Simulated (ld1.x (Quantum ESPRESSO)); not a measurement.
# Pseudopotential generation for holmium: PAW, PBEsol

Do these settings give a usable potential? It is generated, then checked for transferability, scattering, ghosts and hardness.

The numbers are computed with ld1.x (Quantum ESPRESSO) 7.5 (PBEsol, scalar-relativistic, spin-unpolarised reference atom).

## 1. The design

Typed settings, in words:

```json
{"element": "holmium (Ho, Z = 67)", "type": "PAW", "frozen core": "[Kr] 4d10", "valence charge": "21", "reference configuration": "4f10 5s2 5p6 5d1 6s2 6p0", "partial waves": "5s (bound): rcut 1.75, rcutus 2.00 bohr; 6s (bound): rcut 1.75, rcutus 2.00 bohr; 5p (bound): rcut 2.05, rcutus 2.60 bohr; 6p (bound, empty): rcut 2.05, rcutus 2.60 bohr; 5d (bound): rcut 2.10, rcutus 2.70 bohr; 5d channel at 4.15 Ry: rcut 2.10, rcutus 2.70 bohr; 4f (bound): rcut 0.90, rcutus 1.15 bohr; 4f channel at 1.95 Ry: rcut 0.90, rcutus 1.15 bohr", "local potential": "all-electron potential smoothed inside 2.10 bohr (lloc = -1)", "core correction": "not asked for", "augmentation charge": "BG, radius 0.70 bohr"}
```

An earlier all-electron run gives the scale for the radii.

All-electron outer shells of the reference configuration (PBEsol, scalar-relativistic, ld1.x):

| shell | level (eV) | outermost node (bohr) | outermost maximum (bohr) |
| --- | --- | --- | --- |
| 4p | -310.06 | 0.27 | 0.51 |
| 4d | -166.19 | 0.25 | 0.52 |
| 5s | -54.44 | 0.61 | 1.13 |
| 5p | -29.15 | 0.66 | 1.28 |
| 4f | -9.39 | – | 0.52 |
| 6s | -4.36 | 1.52 | 3.22 |
| 5d | -2.22 | 0.74 | 1.91 |
| 6p | -1.31 | 1.84 | 4.41 |

## 2. Generating the potential

Input file Ho.in:

```
 &input
   title='Ho', zed=67., rel=1, dft='PBESOL', iswitch=3,
   config='[Xe] 4f10 5d1 6s2 6p0',
   nld=4, rlderiv=2.95, eminld=-6.0, emaxld=5.0, deld=0.02
 /
 &inputp
   pseudotype=3, lpaw=.true., tm=.true., lloc=-1, rcloc=2.10,
   nlcc=.false.,
   which_augfun='BG', rmatch_augfun=0.70,
   file_pseudopw='Ho.UPF', file_wfcaegen='ae.wfc', file_wfcncgen='nc.wfc', file_beta='beta', file_chi='chi', file_wfcusgen='us.wfc'
 /
8
5S  1  0   2.00   0.00  1.75  2.00  0.0
6S  2  0   2.00   0.00  1.75  2.00  0.0
5P  2  1   6.00   0.00  2.05  2.60  0.0
6P  3  1   0.00   0.00  2.05  2.60  0.0
5D  3  2   1.00   0.00  2.10  2.70  0.0
5D  3  2   0.00   4.15  2.10  2.70  0.0
4F  4  3  10.00   0.00  0.90  1.15  0.0
4F  4  3   0.00   1.95  0.90  1.15  0.0
 &test
   configts(1)='4f10 5s2 5p6 5d1 6s2 6p0'
 /
```

Started as:

```console
$ ld1.x < Ho.in > Ho.out
```

What the program wrote to Ho.out (without the banner and most projector matrices):

```text
     Program LD1 v.7.5
     --------------------------- All-electron run ----------------------------

     Ho
     scalar relativistic calculation

     atomic number is 67.00
     dft =PBESOL   lsd =0 sic =0 latt =0  beta=0.20 tr2=1.0E-14
     Exchange-correlation= PBESOL
                           (   1   4  10   8   0   0   0)
     mesh =1265 r(mesh) =  99.01857 a.u. xmin = -7.00 dx = 0.01250
     1 Ry =  13.60569312 eV, c = 137.03599908

     n l     nl                  e(Ry)          e(Ha)          e(eV)
     1 0     1S 1( 2.00)     -4078.0918     -2039.0459    -55485.2657
     2 0     2S 1( 2.00)      -682.5847      -341.2924     -9287.0385
     2 1     2P 1( 6.00)      -604.8022      -302.4011     -8228.7530
     3 0     3S 1( 2.00)      -152.8945       -76.4472     -2080.2355
     3 1     3P 1( 6.00)      -129.1309       -64.5655     -1756.9158
     4 0     4S 1( 2.00)       -30.6188       -15.3094      -416.5897
     4 1     4P 1( 6.00)       -22.7887       -11.3944      -310.0561
     3 2     3D 1(10.00)       -98.9742       -49.4871     -1346.6133
     5 0     5S 1( 2.00)        -4.0009        -2.0005       -54.4357
     5 1     5P 1( 6.00)        -2.1424        -1.0712       -29.1488
     4 2     4D 1(10.00)       -12.2148        -6.1074      -166.1908
     4 3     4F 1(10.00)        -0.6902        -0.3451        -9.3904
     5 2     5D 1( 1.00)        -0.1632        -0.0816        -2.2210
     6 0     6S 1( 2.00)        -0.3203        -0.1602        -4.3580
     6 1     6P 1( 0.00)        -0.0964        -0.0482        -1.3112

     final scf error:  6.6E-15 reached in  24 iterations

     Etot =  -25224.158948 Ry,  -12612.079474 Ha, -343192.165932 eV

     Ekin =   27281.016837 Ry,   13640.508419 Ha,  371177.143173 eV
     Encl =  -61796.871224 Ry,  -30898.435612 Ha, -840789.265839 eV
     Eh   =    9823.207895 Ry,    4911.603948 Ha,  133651.552108 eV
     Exc  =    -531.512456 Ry,    -265.756228 Ha,   -7231.595374 eV

     normalization and overlap integrals

     s(1S/1S) =  1.000000  <r> =   0.0207  <r2> =    0.0006  r(max) =   0.0132
     s(2S/2S) =  1.000000  <r> =   0.0881  <r2> =    0.0092  r(max) =   0.0749
     s(2P/2P) =  1.000000  <r> =   0.0781  <r2> =    0.0074  r(max) =   0.0605
     s(3S/3S) =  1.000000  <r> =   0.2300  <r2> =    0.0604  r(max) =   0.2113
     s(3P/3P) =  1.000000  <r> =   0.2290  <r2> =    0.0608  r(max) =   0.2086
     s(4S/4S) =  1.000000  <r> =   0.5184  <r2> =    0.3034  r(max) =   0.4821
     s(4P/4P) =  1.000000  <r> =   0.5494  <r2> =    0.3435  r(max) =   0.5068
     s(3D/3D) =  1.000000  <r> =   0.2079  <r2> =    0.0508  r(max) =   0.1687
     s(5S/5S) =  1.000000  <r> =   1.2581  <r2> =    1.7821  r(max) =   1.1278
     s(5P/5P) =  1.000000  <r> =   1.4841  <r2> =    2.5077  r(max) =   1.2780
     s(4D/4D) =  1.000000  <r> =   0.5946  <r2> =    0.4103  r(max) =   0.5196
     s(4F/4F) =  1.000000  <r> =   0.7963  <r2> =    0.8400  r(max) =   0.5196
     s(5D/5D) =  1.000000  <r> =   2.8471  <r2> =   10.1835  r(max) =   1.9066
     s(6S/6S) =  1.000000  <r> =   3.8198  <r2> =   16.6037  r(max) =   3.2230
     s(6P/6P) =  1.000000  <r> =   5.4647  <r2> =   34.6464  r(max) =   4.4053

     ------------------------ End of All-electron run ------------------------

     --------------------- Generating PAW atomic setup --------------------

      Generating local potential from pseudized AE potential:
      Matching radius rcloc =   2.1000

      Local pseudo, rcloc= 2.107 Estimated cut-off energy=     5.65 Ry

      Computing core charge for PAW:

       r > 0.73 : true rho core
       r < 0.73 : rho core = a sin(br)/r    a=  57.50  b=   3.58

      Integrated core pseudo-charge :  16.05
      Wfc-us  5S rcutus= 2.004  Estimated cut-off energy=    13.70 Ry
      Wfc-us  6S rcutus= 2.004  Estimated cut-off energy=    27.50 Ry
      Wfc-us  5P rcutus= 2.574  Estimated cut-off energy=    13.08 Ry
      Wfc-us  6P rcutus= 2.574  Estimated cut-off energy=    24.48 Ry
      Wfc-us  5D rcutus= 2.706  Estimated cut-off energy=    15.54 Ry
      Wfc-us  5D rcutus= 2.706  Estimated cut-off energy=    16.20 Ry
      Wfc-us  4F rcutus= 1.156  Estimated cut-off energy=   118.64 Ry
      Wfc-us  4F rcutus= 1.156  Estimated cut-off energy=   185.72 Ry

     Required augmentation: BG   radius:    0.700000
     Message from routine us2paw:
     WARNING: using Bloechl style augmentation functions is not a good idea, as analytical overlap are not implemented in pwscf: use BESSEL or GAUSS instead.
     Message from routine us2paw:
     WARNING: using Bloechl style augmentation functions is not a good idea, as analytical overlap are not implemented in pwscf: use BESSEL or GAUSS instead.
     Message from routine us2paw:
     WARNING: using Bloechl style augmentation functions is not a good idea, as analytical overlap are not implemented in pwscf: use BESSEL or GAUSS instead.
     Message from routine us2paw:
     WARNING: using Bloechl style augmentation functions is not a good idea, as analytical overlap are not implemented in pwscf: use BESSEL or GAUSS instead.
     [... 1 repeated line left out ...]
     WARNING: using Bloechl style augmentation functions is not a good idea, as analytical overlap are not implemented in pwscf: use BESSEL or GAUSS instead.
     [... 1 repeated line left out ...]
     WARNING: using Bloechl style augmentation functions is not a good idea, as analytical overlap are not implemented in pwscf: use BESSEL or GAUSS instead.
     [... 1 repeated line left out ...]
     WARNING: using Bloechl style augmentation functions is not a good idea, as analytical overlap are not implemented in pwscf: use BESSEL or GAUSS instead.
     [... 1 repeated line left out ...]
     WARNING: using Bloechl style augmentation functions is not a good idea, as analytical overlap are not implemented in pwscf: use BESSEL or GAUSS instead.
     [... 1 repeated line left out ...]
     WARNING: using Bloechl style augmentation functions is not a good idea, as analytical overlap are not implemented in pwscf: use BESSEL or GAUSS instead.
     [... 1 repeated line left out ...]
     WARNING: using Bloechl style augmentation functions is not a good idea, as analytical overlap are not implemented in pwscf: use BESSEL or GAUSS instead.
     [... 1 repeated line left out ...]
     WARNING: using Bloechl style augmentation functions is not a good idea, as analytical overlap are not implemented in pwscf: use BESSEL or GAUSS instead.
     [... 1 repeated line left out ...]
     WARNING: using Bloechl style augmentation functions is not a good idea, as analytical overlap are not implemented in pwscf: use BESSEL or GAUSS instead.
     [... 1 repeated line left out ...]
     WARNING: using Bloechl style augmentation functions is not a good idea, as analytical overlap are not implemented in pwscf: use BESSEL or GAUSS instead.
     [... 1 repeated line left out ...]
     WARNING: using Bloechl style augmentation functions is not a good idea, as analytical overlap are not implemented in pwscf: use BESSEL or GAUSS instead.
     [... 1 repeated line left out ...]
     WARNING: using Bloechl style augmentation functions is not a good idea, as analytical overlap are not implemented in pwscf: use BESSEL or GAUSS instead.
     [... 1 repeated line left out ...]
     WARNING: using Bloechl style augmentation functions is not a good idea, as analytical overlap are not implemented in pwscf: use BESSEL or GAUSS instead.
     [... 1 repeated line left out ...]
     WARNING: using Bloechl style augmentation functions is not a good idea, as analytical overlap are not implemented in pwscf: use BESSEL or GAUSS instead.
     [... 1 repeated line left out ...]
     WARNING: using Bloechl style augmentation functions is not a good idea, as analytical overlap are not implemented in pwscf: use BESSEL or GAUSS instead.
     [... 1 repeated line left out ...]
     WARNING: using Bloechl style augmentation functions is not a good idea, as analytical overlap are not implemented in pwscf: use BESSEL or GAUSS instead.
     [... 1 repeated line left out ...]
     WARNING: using Bloechl style augmentation functions is not a good idea, as analytical overlap are not implemented in pwscf: use BESSEL or GAUSS instead.
     [... 1 repeated line left out ...]
     WARNING: using Bloechl style augmentation functions is not a good idea, as analytical overlap are not implemented in pwscf: use BESSEL or GAUSS instead.
     [... 1 repeated line left out ...]
     WARNING: using Bloechl style augmentation functions is not a good idea, as analytical overlap are not implemented in pwscf: use BESSEL or GAUSS instead.
     [... 1 repeated line left out ...]
     WARNING: using Bloechl style augmentation functions is not a good idea, as analytical overlap are not implemented in pwscf: use BESSEL or GAUSS instead.
     [... 1 repeated line left out ...]
     WARNING: using Bloechl style augmentation functions is not a good idea, as analytical overlap are not implemented in pwscf: use BESSEL or GAUSS instead.
     [... 1 repeated line left out ...]
     WARNING: using Bloechl style augmentation functions is not a good idea, as analytical overlap are not implemented in pwscf: use BESSEL or GAUSS instead.
     [... 1 repeated line left out ...]
     WARNING: using Bloechl style augmentation functions is not a good idea, as analytical overlap are not implemented in pwscf: use BESSEL or GAUSS instead.
     [... 1 repeated line left out ...]
     WARNING: using Bloechl style augmentation functions is not a good idea, as analytical overlap are not implemented in pwscf: use BESSEL or GAUSS instead.
     [... 1 repeated line left out ...]
     WARNING: using Bloechl style augmentation functions is not a good idea, as analytical overlap are not implemented in pwscf: use BESSEL or GAUSS instead.
     [... 1 repeated line left out ...]
     WARNING: using Bloechl style augmentation functions is not a good idea, as analytical overlap are not implemented in pwscf: use BESSEL or GAUSS instead.
     Gaussians generated with zeta:    67.474490

     Estimated PAW energy = -820.749591 Ryd

     The PAW screened D coefficients
     4.65725     2.28308     0.00000     0.00000     0.00000     0.00000
     0.00000     0.00000
     2.28308     0.91795     0.00000     0.00000     0.00000     0.00000
     0.00000     0.00000
     0.00000     0.00000    -0.63778     0.57861     0.00000     0.00000
     0.00000     0.00000
     0.00000     0.00000     0.57861     0.24360     0.00000     0.00000
     0.00000     0.00000
     0.00000     0.00000     0.00000     0.00000    -0.04111     0.05111
     0.00000     0.00000
     0.00000     0.00000     0.00000     0.00000     0.05111     0.56372
     0.00000     0.00000
     0.00000     0.00000     0.00000     0.00000     0.00000     0.00000
    -6.51265    -4.09869
     0.00000     0.00000     0.00000     0.00000     0.00000     0.00000
    -4.09869    -4.01366

     The PAW descreened D coefficients (US)
   -28.68638   -15.38915     0.00000     0.00000     0.00000     0.00000
     0.00000     0.00000
   -15.38915    -7.69169     0.00000     0.00000     0.00000     0.00000
     0.00000     0.00000
     0.00000     0.00000    18.70628   -10.15321     0.00000     0.00000
     0.00000     0.00000
     0.00000     0.00000   -10.15321   -10.99583     0.00000     0.00000
     0.00000     0.00000
     0.00000     0.00000     0.00000     0.00000     5.29423     9.79132
     0.00000     0.00000
     0.00000     0.00000     0.00000     0.00000     9.79132     7.40264
     0.00000     0.00000
     0.00000     0.00000     0.00000     0.00000     0.00000     0.00000
    22.57677    11.30758
     0.00000     0.00000     0.00000     0.00000     0.00000     0.00000
    11.30758     3.86934

     ------------------- End of pseudopotential generation -------------------

     [... the all-electron block is printed once more ...]


     Computing logarithmic derivative in   2.93462
     Computing logarithmic derivative in   2.93462
     Computing the partial wave expansion
     R is outside the sphere for l=    0 j= 0.00
     R is outside the sphere for l=    0 j= 0.00
     R is outside the sphere for l=    1 j= 0.00
     R is outside the sphere for l=    1 j= 0.00
     R is outside the sphere for l=    2 j= 0.00
     R is outside the sphere for l=    2 j= 0.00
     R is outside the sphere for l=    3 j= 0.00
     R is outside the sphere for l=    3 j= 0.00

     ---------------------- Testing the pseudopotential ----------------------

     Ho
     scalar relativistic calculation

     atomic number is 67.00   valence charge is 21.00
     dft = SLA  PW   PSX  PSC   lsd =0 sic =0 latt =0  beta=0.20 tr2=1.0E-14
     mesh =1265 r(mesh) =  99.01857 xmin = -7.00 dx = 0.01250

     n l     nl             e AE (Ry)        e PS (Ry)    De AE-PS (Ry)
     4 3     4F   1(10.00)       -0.69018       -0.69024        0.00005
     1 0     5S   1( 2.00)       -4.00095       -4.00093       -0.00002
     2 1     5P   1( 6.00)       -2.14240       -2.14241        0.00001
     3 2     5D   1( 1.00)       -0.16324       -0.16324       -0.00000
     2 0     6S   1( 2.00)       -0.32031       -0.32030       -0.00001
     3 1     6P   1( 0.00)       -0.09637       -0.09636       -0.00001

     eps = 2.0E-16  iter = 24

     Etot =  -25224.158948 Ry,  -12612.079474 Ha, -343192.165932 eV
     Etotps =  -820.749587 Ry,    -410.374793 Ha,  -11166.867010 eV

     Ekin =     631.628780 Ry,     315.814390 Ha,    8593.747349 eV
     Encl =   -1239.785926 Ry,    -619.892963 Ha,  -16868.146851 eV
     Ehrt =     318.919852 Ry,     159.459926 Ha,    4339.125638 eV
     Ecxc =    -531.512293 Ry,    -265.756146 Ha,   -7231.593146 eV

     ---------------------- End of pseudopotential test ----------------------
```

It took 1.7 s on 1 thread of Neoverse-V1, shared host. This counts the later configuration tests of the new file too.

Partial waves on a coarse radial grid (AE all-electron, PS pseudo):

| r (bohr) | 4f AE | 4f PS | 6s AE | 6s PS |
| --- | --- | --- | --- | --- |
| 0.135 | 0.2084 | 0.0037 | -0.0830 | -0.1679 |
| 0.270 | 0.7414 | 0.0509 | 0.0221 | -0.3173 |
| 0.405 | 1.0656 | 0.2016 | 0.1631 | -0.4325 |
| 0.540 | 1.1318 | 0.4493 | 0.0713 | -0.5033 |
| 0.675 | 1.0605 | 0.6947 | -0.0916 | -0.5255 |
| 0.810 | 0.9399 | 0.8211 | -0.2130 | -0.5016 |
| 0.945 | 0.8118 | 0.7973 | -0.2638 | -0.4394 |
| 1.080 | 0.6929 | 0.6931 | -0.2520 | -0.3498 |
| 1.215 | 0.5883 | 0.5883 | -0.1965 | -0.2447 |
| 1.350 | 0.4985 | 0.4985 | -0.1152 | -0.1345 |
| 1.485 | 0.4223 | 0.4223 | -0.0220 | -0.0270 |
| 1.620 | 0.3581 | 0.3581 | 0.0731 | 0.0733 |
| 1.755 | 0.3042 | 0.3042 | 0.1639 | 0.1646 |
| 1.890 | 0.2589 | 0.2589 | 0.2468 | 0.2469 |
| 2.025 | 0.2208 | 0.2208 | 0.3199 | 0.3199 |
| 2.160 | 0.1888 | 0.1888 | 0.3827 | 0.3827 |
| 2.295 | 0.1618 | 0.1618 | 0.4351 | 0.4351 |
| 2.430 | 0.1391 | 0.1391 | 0.4778 | 0.4778 |
| 2.565 | 0.1198 | 0.1198 | 0.5117 | 0.5117 |
| 2.700 | 0.1035 | 0.1035 | 0.5377 | 0.5377 |
| 2.835 | 0.0897 | 0.0897 | 0.5565 | 0.5565 |
| 2.970 | 0.0779 | 0.0779 | 0.5690 | 0.5690 |
| 3.105 | 0.0677 | 0.0677 | 0.5760 | 0.5760 |
| 3.240 | 0.0591 | 0.0591 | 0.5781 | 0.5781 |
| 3.375 | 0.0516 | 0.0516 | 0.5761 | 0.5761 |
| 3.510 | 0.0451 | 0.0451 | 0.5704 | 0.5704 |

## 3. Configuration tests

Input file Ho.test.in:

```
 &input
   title='Ho', zed=67., rel=1, dft='PBESOL', iswitch=2,
   config='[Xe] 4f10 5d1 6s2 6p0'
 /
 &test
   file_pseudo='Ho.UPF', nconf=8,
   configts(1)='4f10 5s2 5p6 5d1 6s2 6p0',
   configts(2)='4f11 5s2 5p6 5d0 6s2 6p0',
   configts(3)='4f11 5s2 5p6 5d0 6s1 6p0',
   configts(4)='4f11 5s2 5p6 5d0 6s0 6p0',
   configts(5)='4f12 5s2 5p6 5d0 6s0 6p0',
   configts(6)='4f11 5s2 5p6 5d0 6s1 6p1',
   configts(7)='4f11 5s2 5p6 5d0 6s0 6p2',
   configts(8)='4f10 5s2 5p6 5d1 6s1 6p0'
 /
```

Started as:

```console
$ ld1.x < Ho.test.in > Ho.test.out
```

Ho.test.out, the pseudopotential blocks:

```text
     ---------------------- Testing the pseudopotential ----------------------

     Ho
     scalar relativistic calculation

     atomic number is 67.00   valence charge is 21.00
     dft =SLA  PW   PSX  PSC   lsd =0 sic =0 latt =0  beta=0.20 tr2=1.0E-14
     mesh =1265 r(mesh) =  99.01857 xmin = -7.00 dx = 0.01250

     n l     nl             e AE (Ry)        e PS (Ry)    De AE-PS (Ry)
     4 3     4F   1(10.00)       -0.69018       -0.69024        0.00005
     1 0     5S   1( 2.00)       -4.00095       -4.00093       -0.00002
     2 1     5P   1( 6.00)       -2.14240       -2.14241        0.00001
     3 2     5D   1( 1.00)       -0.16324       -0.16324       -0.00000
     2 0     6S   1( 2.00)       -0.32031       -0.32030       -0.00001
     3 1     6P   1( 0.00)       -0.09637       -0.09636       -0.00001

     eps = 4.7E-16  iter = 24

     Etot =  -25224.158948 Ry,  -12612.079474 Ha, -343192.165932 eV
     Etotps =  -820.749587 Ry,    -410.374793 Ha,  -11166.867009 eV

     Ekin =     631.628780 Ry,     315.814390 Ha,    8593.747350 eV
     Encl =   -1239.785926 Ry,    -619.892963 Ha,  -16868.146852 eV
     Ehrt =     318.919852 Ry,     159.459926 Ha,    4339.125638 eV
     Ecxc =    -531.512293 Ry,    -265.756146 Ha,   -7231.593146 eV

     ---------------------- End of pseudopotential test ----------------------
```

7 tests gave no usable energy difference (4f11 5s2 5p6 5d0 6s2 6p0; 4f11 5s2 5p6 5d0 6s1 6p0; 4f11 5s2 5p6 5d0 6s0 6p0; 4f12 5s2 5p6 5d0 6s0 6p0; others); the test run stopped with "negative rho".

## 4. Scattering by logarithmic derivatives

Taken from the files of the generation run. The phase is arctan(r·u′/u) with u = r·R, unwrapped, with energies in Ry. A pole is an energy at which the radial function vanishes at the test radius. The pseudo phase is shifted by a multiple of π to meet the all-electron one at the reference energy. Levels narrower than the energy grid can be missing from the poles. Left out: p, where the overlap operator is not positive , so their phases aren't trusted. The last column is the largest difference on the grid between −1 and +1 Ry.

```tsv
channel	radius (bohr)	reference (Ry)	poles AE	poles PS	window around the reference with phases within 0.05 rad (Ry)	largest difference near zero (rad)
s	2.94	-0.32	-3.97, 2.14	-3.97, 2.16	below 4.8	0.001
d	2.94	-0.16	0.52	0.52	below 2.6	0.004
f	2.94	-0.69	-0.67, 3.37	-0.67, 3.38	the whole range	0.000
```

Phases (rad) along the scan:

| E (Ry) | d AE | d PS | f AE | f PS |
| --- | --- | --- | --- | --- |
| -6.00 | 1.430 | 1.429 | 1.439 | 1.439 |
| -5.48 | 1.423 | 1.423 | 1.433 | 1.433 |
| -4.96 | 1.415 | 1.415 | 1.427 | 1.427 |
| -4.44 | 1.406 | 1.405 | 1.420 | 1.420 |
| -3.92 | 1.394 | 1.394 | 1.412 | 1.412 |
| -3.40 | 1.380 | 1.379 | 1.402 | 1.402 |
| -2.88 | 1.362 | 1.361 | 1.390 | 1.390 |
| -2.36 | 1.336 | 1.335 | 1.376 | 1.376 |
| -1.84 | 1.298 | 1.296 | 1.356 | 1.356 |
| -1.32 | 1.229 | 1.227 | 1.328 | 1.328 |
| -0.80 | 1.055 | 1.052 | 1.233 | 1.233 |
| -0.28 | -0.083 | -0.084 | -1.864 | -1.864 |
| 0.24 | -1.427 | -1.429 | -1.956 | -1.956 |
| 0.76 | -1.643 | -1.647 | -2.135 | -2.135 |
| 1.28 | -1.763 | -1.769 | -2.703 | -2.702 |
| 1.80 | -1.907 | -1.918 | -3.974 | -3.974 |
| 2.32 | -2.226 | -2.254 | -4.454 | -4.454 |
| 2.84 | -3.334 | -3.383 | -4.620 | -4.620 |
| 3.36 | -4.229 | -4.235 | -4.710 | -4.710 |
| 3.88 | -4.476 | -4.476 | -4.780 | -4.780 |
| 4.40 | -4.581 | -4.581 | -4.854 | -4.852 |
| 4.92 | -4.642 | -4.643 | -4.964 | -4.958 |

## 5. Plane-wave convergence, by spherical Bessel functions

This step uses the generator's waves and projectors in a separate script. Basis: spherical Bessel functions vanishing at 20 bohr, q² up to the cutoff; potential fixed at the reference.

No cutoffs are read. The overlap operator is not positive in p (lowest eigenvalue -0.531), so the test is not defined there. The ghost test is not conclusive.

## 6. What came out

| quantity | value |
| --- | --- |
| cutoffs | not determined |
| bound ghosts | not determined |
| configuration tests | no usable energy difference |
| largest phase difference near zero energy, channels read | 0.004 rad |
| lowest eigenvalue of the overlap (Bessel basis) | -0.531 (p) |

In words: The overlap operator is not positive definite in p, so a plane-wave run would break down once the basis is large enough. The test run broke off, so later configurations gave nothing; no test gave an energy difference. No cutoffs are read. Ghosts could not be judged. Near zero energy the phases of the channels with partial waves that could be evaluated agree within 0.004 rad.
